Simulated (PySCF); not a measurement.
**C₂H₁₀NSi₂−: runs on many settings**

Which settings matter for C₂H₁₀NSi₂− (`C[SiH](C)[N-][SiH3]`)?

Programs: PySCF 2.14.0, with density-fitted response routines of our own. Each step states its level of theory. These are calculated values for one molecule in the gas phase, unless marked as measured. Atoms count from 0, in the outputs and in this text.

1 further run of the same task is left out (for a known fault of the program). Runs told in other sessions of the task aren't counted.

### 1 Starting geometry

15 atoms, charge -1, multiplicity 1; geometry from: GFN2-xTB.

Bonds of the start (Å): C0–Si1 1.91, Si1–C2 1.92, Si1–N3 1.67, N3–Si4 1.67, C0–H5 1.09, C0–H6 1.09, C0–H7 1.09, Si1–H8 1.51, C2–H9 1.09, C2–H10 1.09, C2–H11 1.09, Si4–H12 1.50, Si4–H13 1.49, Si4–H14 1.50.

### 2 Shielding tensors: HSE06/3-21G

Job settings and geometry (Å):

```
{"job": {"kind": "nmr", "xc": "HSE06", "basis": "3-21G", "pop": true, "grid": 3}, "charge": -1, "multiplicity": 1}
C     -1.480374    -1.695829     0.213210
Si    -0.184346    -0.346728     0.617548
C     -1.205866     1.262045     0.873608
N      0.963910    -0.310059    -0.589696
Si     2.376101     0.513640    -0.933377
H     -2.258890    -1.759946     0.971564
H     -1.963481    -1.504554    -0.740598
H     -1.004088    -2.669660     0.147747
H      0.225650    -0.671257     2.031936
H     -0.538923     2.078794     1.139601
H     -1.959177     1.181750     1.656305
H     -1.714219     1.548696    -0.044069
H      2.368975     2.012932    -0.912907
H      2.804154     0.166099    -2.316465
H      3.566160     0.202068    -0.078766
```

With the program's defaults for keys left out, this is: GIAO HSE06/3-21G NMR shielding, non-relativistic, gas phase.

Run with:

```bash
OMP_NUM_THREADS=1 python probes_run.py task.json out
```

The driver reads the jobs from task.json and runs them one after another.

What it wrote:

```text
coarse grid: 12688 points
cycle   1  E = -711.6164576033  dE = -2.750e-01  |g| = 8.006e-01  |ddm| = 3.422e+00
cycle   2  E = -710.9007266951  dE =  7.157e-01  |g| = 1.749e+00  |ddm| = 4.393e+00
cycle   3  E = -711.7667855068  dE = -8.661e-01  |g| = 2.654e-01  |ddm| = 3.689e+00
cycle   4  E = -711.7842581045  dE = -1.747e-02  |g| = 7.691e-02  |ddm| = 4.157e-01
cycle   5  E = -711.7857460476  dE = -1.488e-03  |g| = 1.007e-02  |ddm| = 1.085e-01
cycle   6  E = -711.7857880421  dE = -4.199e-05  |g| = 2.493e-03  |ddm| = 2.569e-02
cycle   7  E = -711.7857901273  dE = -2.085e-06  |g| = 2.978e-04  |ddm| = 4.323e-03
final grid: 178584 points
cycle   8  E = -711.8219366417  dE = -1.300e-05  |g| = 4.920e-03  |ddm| = 1.356e-02
cycle   9  E = -711.8219301936  dE =  6.448e-06  |g| = 7.156e-03  |ddm| = 1.360e-02
cycle  10  E = -711.8219420266  dE = -1.183e-05  |g| = 1.622e-03  |ddm| = 1.025e-02
cycle  11  E = -711.8219426066  dE = -5.801e-07  |g| = 6.126e-05  |ddm| = 2.265e-03
cycle  12  E = -711.8219425987  dE =  7.904e-09  |g| = 3.175e-05  |ddm| = 2.041e-04
cycle  13  E = -711.8219425991  dE = -3.664e-10  |g| = 6.837e-06  |ddm| = 6.771e-05
converged SCF energy = -711.8219425991

GIAO shielding tensors (ppm)
atom      isotropic    diamagn.    paramagn.     s11        s22        s33       span
  0 C      202.589     253.739     -51.149    195.213    202.296    210.259     15.046
  1 Si     531.462     873.728    -342.266    486.747    503.197    604.440    117.693
  2 C      202.393     254.777     -52.384    195.181    202.020    209.979     14.798
  3 N      257.072     326.773     -69.701    108.020    315.242    347.953    239.934
  4 Si     537.840     875.036    -337.196    491.843    497.043    624.634    132.791
  5 H       34.026      32.669       1.358     29.766     31.656     40.657     10.891
  6 H       33.506      32.363       1.143     30.253     31.156     39.110      8.858
  7 H       33.479      32.108       1.371     29.474     30.990     39.972     10.498
  8 H       27.498      29.749      -2.251     23.914     24.220     34.362     10.448
  9 H       33.623      32.715       0.909     29.388     31.834     39.649     10.261
 10 H       33.993      33.034       0.959     30.082     31.353     40.545     10.462
 11 H       33.719      32.782       0.937     30.676     31.170     39.311      8.634
 12 H       27.657      29.680      -2.023     23.030     25.396     34.544     11.514
 13 H       27.697      29.907      -2.211     23.150     24.878     35.062     11.912
 14 H       27.646      29.245      -1.600     23.290     24.705     34.942     11.652
```

Wall time 12 s (1 thread of Intel Xeon 6975P-C, shared host); peak memory 0.51 GiB.

Shifts follow as δ = σ(reference) − σ, with reference shieldings (ppm) from runs at the same level and on the same kind of geometry: ¹H TMS 33.26, ¹³C TMS 209.0, ²⁹Si TMS 493.4, ¹⁵N NH3 268.8. The references are single molecules in the gas phase, so shifts against H2O, NH3, PH3, H3PO4 or CFCl3 are not on the usual liquid scales and can be off by tens of ppm. Atoms listed in one row are averaged.

```tsv
atoms	environment	σ (ppm)	δ (ppm)
C0, C2	methyl carbon bonded to Si	202.5	6.5
H8	hydrogen on a silicon bonded to 2 C, N	27.50	5.76
H12, H13, H14	hydrogen on a silicon bonded to N	27.67	5.59
H5, H6, H7, H9, H10, H11	hydrogen on a methyl carbon bonded to Si	33.72	-0.46
Si1	silicon bonded to 2 C, N, H	531.5	-38.0
Si4	silicon bonded to N, 3 H	537.8	-44.4
N3	nitrogen bonded to 2 Si	257.1	11.7
```

Charges from the same density, by scheme (e):

```tsv
atoms	Mulliken	IAO	Hirshfeld	ESP fit
C0, C2	-1.00	-0.74	-0.22	-0.77
Si1	1.17	0.90	0.27	1.11
N3	-0.98	-0.98	-0.53	-1.06
Si4	0.66	0.57	0.20	0.70
```

Mayer bond orders: C0–Si1 0.68, Si1–C2 0.65, Si1–N3 1.31, N3–Si4 1.23.

The fields below are evaluated on a grid from the run's orbitals.

Frontier orbitals at HSE06/3-21G, with the share of their density that lies nearest to each atom:

```tsv
orbital	energy (eV)	lies on
HOMO	-0.14	N3 71 %; H8, H14 about 7 % each
LUMO	6.25	N3 22 %; H12, H14 about 17 % each; H13 13 %
```

ELF in a plane through or near 7 of the atoms.

Values, 10 rows by 14 columns:
```
0.00 0.00 0.00 0.00 0.00 0.00 0.00 0.00 0.00 0.00 0.00 0.00 0.00 0.00
0.00 0.00 0.00 0.00 0.00 0.00 0.00 0.05 0.01 0.00 0.00 0.00 0.00 0.00
0.00 0.00 0.00 0.02 0.01 0.00 0.72 0.96 0.41 0.55 0.27 0.00 0.00 0.00
0.00 0.00 0.77 1.00 0.96 0.01 0.26 0.87 0.17 0.98 0.76 0.00 0.00 0.00
0.00 0.00 0.38 0.96 0.85 0.20 0.18 0.76 0.83 0.15 0.00 0.00 0.00 0.00
0.00 0.01 0.16 0.16 0.88 0.83 0.74 0.10 0.65 0.58 0.89 0.67 0.00 0.00
0.00 0.01 0.23 0.64 0.42 0.77 0.84 0.18 0.78 0.35 0.95 0.72 0.00 0.00
0.00 0.00 0.05 0.17 0.04 0.19 0.33 0.02 0.94 0.97 0.30 0.02 0.00 0.00
0.00 0.00 0.00 0.00 0.00 0.00 0.00 0.00 0.60 0.69 0.04 0.00 0.00 0.00
0.00 0.00 0.00 0.00 0.00 0.00 0.00 0.00 0.00 0.00 0.00 0.00 0.00 0.00
```
The map spans 12.0 Å across and 9.9 Å up, centred on the molecule. Atoms in the plane (x, y in Å): C0 (1.9, -1.3), C2 (0.9, 1.6), N3 (-1.0, -0.7), Si4 (-2.6, -0.3), H5 (2.8, -0.9), H7 (1.7, -2.3), H9 (0.2, 2.4).

log10 of the density (e/Å³) in the same plane.

Values, 10 rows by 14 columns:
```
-4.0 -4.0 -4.0 -4.0 -4.0 -4.0 -4.0 -4.0 -4.0 -4.0 -4.0 -4.0 -4.0 -4.0
-4.0 -4.0 -4.0 -4.0 -4.0 -4.0 -3.2 -2.5 -2.7 -3.1 -4.0 -4.0 -4.0 -4.0
-4.0 -4.0 -3.4 -2.8 -2.9 -3.1 -1.7 -0.6 -0.9 -1.3 -2.2 -3.8 -4.0 -4.0
-4.0 -3.4 -1.9 -1.1 -1.3 -2.1 -1.3  0.1  0.5 -0.1 -1.5 -3.2 -4.0 -4.0
-4.0 -2.8 -1.4 -0.3 -0.4 -1.0 -0.9 -0.3 -0.2 -1.1 -2.1 -3.2 -4.0 -4.0
-4.0 -2.6 -1.3 -0.3  2.6  0.1  0.3  0.1 -0.3 -0.5 -0.7 -1.8 -3.4 -4.0
-4.0 -2.6 -1.4 -0.6 -0.6 -0.2  0.1 -0.8  0.0  1.2 -0.2 -1.5 -3.2 -4.0
-4.0 -3.4 -2.3 -1.8 -1.9 -1.7 -1.6 -1.8 -0.5 -0.2 -1.2 -2.4 -4.0 -4.0
-4.0 -4.0 -3.9 -3.4 -3.4 -3.6 -3.8 -2.9 -1.9 -1.7 -2.5 -4.0 -4.0 -4.0
-4.0 -4.0 -4.0 -4.0 -4.0 -4.0 -4.0 -4.0 -3.9 -3.8 -4.0 -4.0 -4.0 -4.0
```
The map spans 12.0 Å across and 9.9 Å up, centred on the molecule. Atoms in the plane (x, y in Å): C0 (1.9, -1.3), C2 (0.9, 1.6), N3 (-1.0, -0.7), Si4 (-2.6, -0.3), H5 (2.8, -0.9), H7 (1.7, -2.3), H9 (0.2, 2.4).

On the surface of density 0.002 e/bohr³ the electrostatic potential runs from -6.62 V near N3 to -2.86 V near H10.

### 3 J couplings: PW91/6-31++G**

The job, as its differences from that of step 2:

```diff
@@ -1,2 +1,2 @@
-{"job": {"kind": "nmr", "xc": "HSE06", "basis": "3-21G", "pop": true, "grid": 3}, "charge": -1, "multiplicity": 1}
+{"job": {"kind": "j", "xc": "PW91", "basis": "6-31++G**", "scf": {"aux": "def2-universal-jkfit"}}, "charge": -1, "multiplicity": 1}
 C     -1.480374    -1.695829     0.213210
```

Level: PW91/6-31++G** indirect spin-spin coupling, non-relativistic, gas phase.

What it wrote:

```text
final grid: 110984 points
cycle   1  E = -715.6397925279  dE =  1.359e-01  |g| = 1.004e+00  |ddm| = 4.513e+00
cycle   2  E = -710.9922097142  dE =  4.648e+00  |g| = 2.904e+00  |ddm| = 1.769e+02
cycle   3  E = -715.7198399978  dE = -4.728e+00  |g| = 8.025e-01  |ddm| = 1.748e+02
cycle   4  E = -715.9087220538  dE = -1.889e-01  |g| = 1.669e-01  |ddm| = 2.306e+00
cycle   5  E = -715.9141985284  dE = -5.476e-03  |g| = 1.475e-01  |ddm| = 1.156e+00
cycle   6  E = -715.9194130994  dE = -5.215e-03  |g| = 2.354e-02  |ddm| = 4.461e-01
cycle   7  E = -715.9195679921  dE = -1.549e-04  |g| = 6.657e-03  |ddm| = 1.903e-01
cycle   8  E = -715.9195823908  dE = -1.440e-05  |g| = 1.574e-03  |ddm| = 4.761e-02
cycle   9  E = -715.9195831339  dE = -7.431e-07  |g| = 4.920e-04  |ddm| = 1.225e-02
cycle  10  E = -715.9195831986  dE = -6.467e-08  |g| = 1.425e-04  |ddm| = 3.248e-03
cycle  11  E = -715.9195832049  dE = -6.353e-09  |g| = 3.788e-05  |ddm| = 1.489e-03
cycle  12  E = -715.9195832054  dE = -5.218e-10  |g| = 6.389e-06  |ddm| = 5.032e-04
converged SCF energy = -715.9195832054

Indirect spin-spin couplings (Hz)
  i      j    bonds     total        FC       PSO       DSO        SD
  0 C    1 Si   1    -53.772   -53.691     0.989    -0.091    -0.980
  0 C    2 C    2      6.573     6.721    -0.142    -0.006         -
  0 C    3 N    2     -8.272    -8.391     0.122     0.002    -0.004
  0 C    4 Si   3     -7.777    -7.692    -0.097     0.047    -0.036
  0 C    5 H    1    123.848   121.406     1.768     0.674         -
  0 C    6 H    1    130.309   128.050     1.578     0.682         -
  0 C    7 H    1    129.848   127.592     1.585     0.671         -
  0 C    8 H    2     11.831    11.999    -0.063    -0.105         -
  0 C    9 H    3      4.744     4.958     0.166    -0.380         -
  0 C   10 H    3     -0.384    -0.398     0.011     0.003         -
  0 C   11 H    3      0.611     0.614    -0.002    -0.001         -
  0 C   12 H    4      0.667     0.808     0.088    -0.229         -
  0 C   13 H    4     -0.295    -0.210     0.069    -0.154         -
  1 Si   2 C    1    -41.541   -41.503     1.000    -0.092    -0.946
  1 Si   3 N    1     14.622    17.739    -3.239     0.049     0.072
  1 Si   4 Si   2      9.114     8.550     0.687    -0.031    -0.092
  1 Si   5 H    2      2.100     2.042     0.117     0.081    -0.139
  1 Si   6 H    2      5.798     5.774     0.110     0.069    -0.154
  1 Si   7 H    2      5.714     5.686     0.126     0.066    -0.164
  1 Si   8 H    1   -140.218  -140.106     0.550    -0.398    -0.264
  1 Si   9 H    2      5.280     5.279     0.115     0.047    -0.162
  1 Si  10 H    2      2.008     1.978     0.082     0.088    -0.140
  1 Si  11 H    2      5.520     5.490     0.120     0.059    -0.148
  1 Si  12 H    3      0.008    -0.099     0.008     0.100    -0.001
  1 Si  13 H    3    -12.147   -12.109    -0.227     0.269    -0.079
  1 Si  14 H    3     -0.121    -0.208    -0.019     0.118    -0.013
  2 C    3 N    2     -0.704    -0.855     0.156     0.012    -0.016
  2 C    4 Si   3      0.058     0.042     0.005     0.017    -0.005
  2 C    5 H    3     -0.248    -0.279     0.001     0.029         -
  2 C    6 H    3      0.406     0.416     0.005    -0.015         -
  2 C    7 H    3      4.437     4.651     0.168    -0.381         -
  2 C    8 H    2     13.112    13.256    -0.070    -0.074         -
  2 C    9 H    1    127.947   125.641     1.631     0.676         -
  2 C   10 H    1    126.601   124.210     1.724     0.668         -
  2 C   11 H    1    128.805   126.511     1.614     0.680         -
  2 C   13 H    4     -0.370    -0.229     0.076    -0.216         -
  2 C   14 H    4      0.510     0.622     0.060    -0.172         -
  3 N    4 Si   1     12.549    15.641    -3.149     0.039     0.019
  3 N    5 H    3     -3.671    -3.826     0.005     0.160    -0.010
  3 N    6 H    3     -0.002     0.030     0.010    -0.022    -0.019
  3 N    7 H    3     -0.043    -0.013     0.015    -0.021    -0.025
  3 N    8 H    2     -0.960    -1.184     0.047     0.140     0.038
  3 N    9 H    3      0.146     0.138     0.001     0.016    -0.009
  3 N   10 H    3     -0.752    -0.936     0.033     0.167    -0.015
  3 N   11 H    3     -0.097    -0.063    -0.021     0.004    -0.018
  3 N   12 H    2     -1.135    -1.269    -0.042     0.148     0.028
  3 N   13 H    2     -8.291    -8.394     0.036     0.079    -0.012
  3 N   14 H    2     -1.777    -1.909    -0.029     0.136     0.026
  4 Si   5 H    4     -2.385    -2.409    -0.165     0.226    -0.037
  4 Si   6 H    4      0.399     0.403    -0.122     0.139    -0.021
  4 Si   7 H    4      0.402     0.397    -0.114     0.135    -0.017
  4 Si   8 H    3     -0.115    -0.208    -0.029     0.128    -0.006
  4 Si  12 H    1   -135.749  -135.563     0.370    -0.245    -0.312
  4 Si  13 H    1   -152.527  -152.500     0.534    -0.239    -0.321
  4 Si  14 H    1   -138.210  -138.058     0.408    -0.241    -0.319
  5 H    6 H    2    -13.087   -12.989     2.320    -2.418         -
  5 H    7 H    2    -13.363   -13.262     2.346    -2.446         -
  5 H    8 H    3      0.195     0.142     0.033     0.019         -
  5 H    9 H    4     -0.298     0.186     0.735    -1.219         -
  5 H   10 H    4      0.844     0.466    -0.525     0.903         -
  5 H   12 H    5     -0.347     0.134     0.425    -0.905         -
  5 H   13 H    5     -0.490    -0.037     0.467    -0.920         -
  5 H   14 H    5     -0.428     0.029     0.407    -0.863         -
  6 H    7 H    2    -13.970   -13.899     2.324    -2.395         -
  6 H    8 H    3      4.417     5.597     0.976    -2.156         -
  6 H    9 H    4     -0.642    -0.122     0.752    -1.272         -
  6 H   11 H    4      0.288    -0.040    -0.438     0.766         -
  6 H   12 H    5     -0.404    -0.029     0.256    -0.631         -
  6 H   13 H    5     -0.180    -0.010     0.135    -0.305         -
  6 H   14 H    5     -0.356     0.151     0.389    -0.896         -
  7 H    8 H    3      0.720     0.860     0.163    -0.303         -
  7 H    9 H    4      1.357     2.122     0.876    -1.641         -
  7 H   10 H    4     -0.346     0.141     0.727    -1.214         -
  7 H   11 H    4     -0.605    -0.083     0.775    -1.297         -
  7 H   12 H    5     -0.447     0.102     0.399    -0.948         -
  7 H   13 H    5     -0.218    -0.005     0.172    -0.385         -
  7 H   14 H    5     -0.264     0.011     0.169    -0.443         -
  8 H    9 H    3      0.542     0.650     0.155    -0.263         -
  8 H   10 H    3      0.330     0.226     0.015     0.088         -
  8 H   11 H    3      4.627     5.768     0.971    -2.111         -
  8 H   12 H    4     -0.412     0.057     0.208    -0.678         -
  8 H   13 H    4     -1.004    -0.152     0.435    -1.287         -
  9 H   10 H    2    -13.484   -13.414     2.353    -2.423         -
  9 H   11 H    2    -14.011   -13.980     2.290    -2.321         -
  9 H   12 H    5      0.476    -0.011    -0.513     1.000         -
  9 H   13 H    5     -0.579    -0.022     0.230    -0.787         -
  9 H   14 H    5     -0.246    -0.017     0.002    -0.231         -
 10 H   11 H    2    -13.127   -13.039     2.312    -2.401         -
 10 H   12 H    5     -0.447    -0.234     0.429    -0.642         -
 10 H   13 H    5     -0.566     0.002     0.502    -1.070         -
 10 H   14 H    5     -0.471    -0.026     0.411    -0.855         -
 11 H   13 H    5     -0.366    -0.022     0.180    -0.525         -
 11 H   14 H    5     -0.540     0.008     0.379    -0.926         -
 12 H   13 H    2      4.599     5.703     0.389    -1.493         -
 12 H   14 H    2      6.066     6.970     0.354    -1.258         -
 13 H   14 H    2      3.804     4.934     0.405    -1.536         -
```

Wall time 19 s (1 thread of Intel Xeon 6975P-C, shared host); peak memory 0.49 GiB.

This basis has no tight s functions, so the Fermi-contact terms are rough.

A choice of the couplings up to four bonds, sorted by the number of bonds, with means over like pairs; isotopes 13C, 1H, 15N, 29Si:

```tsv
pair	bonds	J (Hz)	Fermi contact (Hz)
Si4–H12	1	-142.2	-142.0
Si1–H8	1	-140.2	-140.1
C0–H5	1	127.9	125.6
C0–Si1	1	-47.7	-47.6
Si1–N3	1	14.6	17.7
N3–Si4	1	12.5	15.6
H5–H6	2	-13.5	-13.4
C0–H8	2	12.5	12.6
Si1–Si4	2	9.1	8.6
C0–C2	2	6.6	6.7
H12–H13	2	4.8	5.9
C0–N3	2	-4.5	-4.6
Si1–H5	2	4.4	4.4
N3–H12	2	-3.7	-3.9
Si1–H12	3	-4.1	-4.1
C0–Si4	3	-3.9	-3.8
H5–H8	3	1.8	2.2
C0–H9	3	1.6	1.7
```

Means hide unlike values in this fixed geometry: C0–N3 from -8.3 to -0.7 Hz; N3–H12 from -8.3 to -1.1 Hz; Si1–H12 from -12.1 to 0.0 Hz. They hold only if the pairs exchange fast.

The spin-dipole term was solved for some atoms only; pairs without it lack that part.

Quadrupole couplings from the field gradients of the same density:

```tsv
atom	isotope	eQq/h (MHz)	η
N3	14N	1.514	0.57
```

Joined with the shifts from before (HSE06/3-21G, unscaled), the couplings predict the line list below for 400 MHz.

¹H NMR δ 5.76 (sept, J = 1.8 Hz, 1H), 5.59 (s, 3H), -0.46 (d, J = 1.8 Hz, 6H).

### 4 Nuclear shieldings: PBE0/pcseg-1

The job, as its differences from that of step 3:

```diff
@@ -1,2 +1,2 @@
-{"job": {"kind": "j", "xc": "PW91", "basis": "6-31++G**", "scf": {"aux": "def2-universal-jkfit"}}, "charge": -1, "multiplicity": 1}
+{"job": {"kind": "nmr", "xc": "PBE0", "basis": "pcseg-1", "pop": true, "scf": {"damp": 0.3}}, "charge": -1, "multiplicity": 1}
 C     -1.480374    -1.695829     0.213210
```

With the program's defaults for keys left out, this is: GIAO PBE0/pcseg-1 NMR shielding, non-relativistic, gas phase.

What it wrote:

```text
damping 0.30 in the first 6 cycles
final grid: 110984 points
cycle   1  E = -715.4242240049  dE =  5.803e-02  |g| = 7.564e-01  |ddm| = 3.720e+00
cycle   2  E = -715.4399330967  dE = -1.571e-02  |g| = 7.403e-01  |ddm| = 2.021e+00
cycle   3  E = -715.4390428831  dE =  8.902e-04  |g| = 7.723e-01  |ddm| = 1.793e+00
cycle   4  E = -715.3978385351  dE =  4.120e-02  |g| = 8.437e-01  |ddm| = 2.024e+00
cycle   5  E = -715.3866396376  dE =  1.120e-02  |g| = 9.116e-01  |ddm| = 2.113e+00
cycle   6  E = -714.4764003494  dE =  9.102e-01  |g| = 1.922e+00  |ddm| = 4.751e+00
cycle   7  E = -712.9263842632  dE =  1.550e+00  |g| = 3.196e+00  |ddm| = 5.853e+00
cycle   8  E = -715.5149616497  dE = -2.589e+00  |g| = 4.985e-01  |ddm| = 2.433e+00
cycle   9  E = -715.5701597567  dE = -5.520e-02  |g| = 1.569e-01  |ddm| = 5.301e-01
cycle  10  E = -715.5751943950  dE = -5.035e-03  |g| = 7.385e-02  |ddm| = 1.428e-01
cycle  11  E = -715.5765002979  dE = -1.306e-03  |g| = 1.420e-02  |ddm| = 8.799e-02
cycle  12  E = -715.5765523541  dE = -5.206e-05  |g| = 1.775e-03  |ddm| = 2.050e-02
cycle  13  E = -715.5765531808  dE = -8.267e-07  |g| = 7.001e-04  |ddm| = 3.662e-03
cycle  14  E = -715.5765533112  dE = -1.304e-07  |g| = 1.794e-04  |ddm| = 9.876e-04
cycle  15  E = -715.5765533195  dE = -8.293e-09  |g| = 4.549e-05  |ddm| = 2.436e-04
cycle  16  E = -715.5765533200  dE = -4.718e-10  |g| = 1.024e-05  |ddm| = 4.990e-05
converged SCF energy = -715.5765533200

GIAO shielding tensors (ppm)
atom      isotropic    diamagn.    paramagn.     s11        s22        s33       span
  0 C      189.369     251.057     -61.689    178.195    189.559    200.352     22.157
  1 Si     395.654     878.992    -483.338    332.200    362.785    491.977    159.776
  2 C      190.052     252.790     -62.738    180.581    190.349    199.228     18.647
  3 N      233.517     321.953     -88.436    147.774    266.036    286.742    138.968
  4 Si     438.519     879.070    -440.550    376.460    385.071    554.027    177.568
  5 H       32.677      31.349       1.328     28.529     30.392     39.109     10.580
  6 H       32.141      32.100       0.041     28.979     30.230     37.213      8.235
  7 H       32.001      31.152       0.849     28.162     29.770     38.071      9.909
  8 H       26.426      30.088      -3.661     23.634     24.252     31.393      7.759
  9 H       31.969      32.371      -0.403     27.964     30.207     37.735      9.771
 10 H       32.534      31.824       0.709     28.588     30.087     38.926     10.338
 11 H       32.338      32.821      -0.483     29.434     30.125     37.454      8.020
 12 H       26.392      29.890      -3.498     22.648     24.335     32.193      9.545
 13 H       26.680      29.552      -2.872     23.015     24.248     32.776      9.761
 14 H       26.387      29.141      -2.753     22.926     23.807     32.428      9.502
```

Wall time 12 s (1 thread of Intel Xeon 6975P-C, shared host); peak memory 0.66 GiB.

Key values: δ C0 7.2, Si1 -55.1, Si4 -98.0, N3 37.4, H8 5.45, H12 5.39 ppm (means over like atoms).

(Part 1 of 2 ends here.)
